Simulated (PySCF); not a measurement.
**B97M-D3(BJ)/6-31+G(d) (sfX2C, spherical functions) run of C7H8OSi (SMILES C1=C[C@H]2C=C[Si@H](C=C2)O1)**

Aim: the energy difference between two shapes of C7H8OSi at B97M-D3(BJ)/6-31+G* (sfX2C, spherical functions), from 2 runs. The job is set up through a Python script.

The results are computed with PySCF 2.14.0.

5 further runs of the same task are left out: 2 that didn't finish, 3 set aside as unsound or not needed.

### 1 The system as given

C7H8OSi: 17 atoms, total charge 0, spin state singlet. As SMILES, `C1=C[C@H]2C=C[Si@H](C=C2)O1`. Geometry: relaxed at GFN2-xTB.

Some bond lengths: C1–C2 1.327 Å, C2–C3 1.520 Å, C3–C4 1.510 Å, C4–C5 1.328 Å, C5–Si6 1.881 Å, Si6–C7 1.881 Å, C3–C8 1.510 Å, C7–C8 1.328 Å, C1–O9 1.347 Å, Si6–O9 1.655 Å, C1–H10 1.085 Å, C2–H11 1.079 Å, C3–H12 1.093 Å, C4–H13 1.084 Å, C5–H14 1.080 Å, Si6–H15 1.447 Å. Some angles: C1–C2–C3 126.8°, C2–C1–O9 127.9°, C2–C3–C4 108.9°, C2–C3–C8 108.9°, C4–C3–C8 113.4°, C3–C4–C5 122.1°, C4–C5–Si6 113.5°, C5–Si6–C7 99.1°, C5–Si6–O9 105.1°, C7–Si6–O9 105.1°.

### 2 The energy at B97M-D3(BJ)/6-31+G(d) (sfX2C, spherical functions)

File input.py:

```python
from pyscf import gto, dft

mol = gto.M(
    atom='''
C
C 1 1.327403
C 2 1.520335 1 126.79436
C 3 1.510288 2 108.86466 1 -62.05503
C 4 1.327947 3 122.07367 2 74.29426
Si 5 1.880731 4 113.53347 3 -2.88417
C 6 1.880731 5 99.11649 4 43.55188
C 7 1.327947 6 113.53347 5 -43.55188
O 1 1.347441 2 127.91098 3 0.0
H 1 1.084987 2 120.38504 3 180.0
H 2 1.079135 1 117.14516 10 0.0
H 3 1.093493 4 108.88361 5 -168.46928
H 4 1.083768 5 122.21198 6 175.78852
H 5 1.079513 4 120.37433 13 -0.85986
H 6 1.446824 9 101.07366 1 180.0
H 7 1.079513 8 120.37433 3 179.53256
H 8 1.083768 7 122.21198 16 0.85986
''',
    charge=0,
    basis='6-31+g*',
    verbose=4,
    max_memory=9920,
)

calc0 = dft.RKS(mol, xc='b97m-d3bj')
calc0 = calc0.x2c()
calc0.kernel()

e_final = calc0.e_tot
print(f'total energy: {e_final:.8f} hartree')
calc0.analyze()
```

Launch:

```bash
$ OMP_NUM_THREADS=8 python input.py
```

What it wrote:

```text
PySCF version 2.14.0

[... 107 lines left out ...]
MO #2   energy= -19.1963406211915  occ= 2
[... 19 lines left out ...]
MO #22  energy= -0.493908449133496 occ= 2
[... 19 lines left out ...]
MO #42  energy= 0.0154371508893163 occ= 0
[... 19 lines left out ...]
MO #62  energy= 0.146618798883794  occ= 0
[... 19 lines left out ...]
MO #82  energy= 0.291612025376177  occ= 0
[... 19 lines left out ...]
MO #102 energy= 0.687508959813916  occ= 0
[... 19 lines left out ...]
MO #122 energy= 0.987923878353441  occ= 0
[... 19 lines left out ...]
MO #142 energy= 1.5011290460368    occ= 0
[... 19 lines left out ...]
MO #162 energy= 2.25361383151196   occ= 0
[... 19 lines left out ...]
MO #182 energy= 3.2080674071134    occ= 0
[... 202 lines left out ...]
Dipole moment(X, Y, Z, Debye):  1.35693, -0.00000,  0.12207
```

Wall time 30 s (8 threads of Arm Neoverse N1, shared host); peak memory 1.8 GiB.

### 3 The distorted shape at the same level

File job.py:

```python
from pyscf import gto, dft

mol = gto.Mole()
mol.atom = '''
C
C 1 1.311843
C 2 1.51108 1 126.6793
C 3 1.506038 2 110.63528 1 -58.33254
C 4 1.347675 3 121.25176 2 74.16324
Si 5 1.928574 4 113.36325 3 -5.336
C 6 1.864767 5 99.18488 4 46.56632
C 7 1.314232 6 114.1108 5 -43.04565
O 1 1.307543 2 129.60091 3 -4.80042
H 1 1.096776 9 110.41481 6 179.79876
H 2 1.068858 1 117.77664 10 2.97273
H 3 1.044414 4 111.72414 5 -165.33813
H 4 1.009281 5 122.31594 6 178.46701
H 5 1.081418 4 120.59913 13 8.29091
H 6 1.42894 9 101.37722 1 178.13916
H 7 1.061031 8 120.02733 3 -179.48655
H 8 1.040203 7 122.87419 16 6.10411
'''
mol.charge = 0
mol.max_memory = 9920
mol.basis = '6-31+g*'
mol.verbose = 4
mol.spin = 0
mol.build()

mf = dft.RKS(mol)
mf.xc = 'b97m-d3bj'
mf = mf.sfx2c1e()
mf.kernel()

energy = mf.e_tot
print('E(%s) = %.9f' % ('B97M-D3(BJ)', energy))
dip = mf.dip_moment()
pop, q = mf.mulliken_pop()
```

Launch:

```bash
$ OMP_NUM_THREADS=8 python job.py
```

What it wrote:

```text
PySCF version 2.14.0

[... 94 lines left out ...]
converged SCF energy = -637.153510515897
[... 1 line left out ...]
Dipole moment(X, Y, Z, Debye):  1.23595, -0.16742,  0.21794
[... 200 lines left out ...]
charge of   16H =      0.18999
```

It took 29 s on 8 threads of Arm Neoverse N1, shared host; peak memory 1.8 GiB.

### 4 Results

At B97M-D3(BJ)/6-31+G* (sfX2C, spherical functions):

```
                              quantity           value
             first shape: total energy   -637.17167 Eh
            first shape: dipole moment          1.36 D
              first shape: HOMO energy        -5.49 eV
              first shape: LUMO energy        -1.76 eV
            first shape: HOMO–LUMO gap         3.74 eV
        first shape: dispersion energy  -146.25 kJ/mol
         distorted shape: total energy   -637.15351 Eh
        distorted shape: dipole moment          1.27 D
          distorted shape: HOMO energy        -5.41 eV
          distorted shape: LUMO energy        -1.71 eV
        distorted shape: HOMO–LUMO gap         3.70 eV
    distorted shape: dispersion energy  -146.02 kJ/mol
energy change with the atoms displaced        0.494 eV
```

With the atoms displaced the energy rises by 0.49 eV (11.4 kcal/mol). The first shape isn't relaxed at this level, so the change isn't measured from a minimum. Mulliken charges (first shape) run from -0.67 on C5 to +1.22 on Si6; in a basis this large or diffuse they mean little.
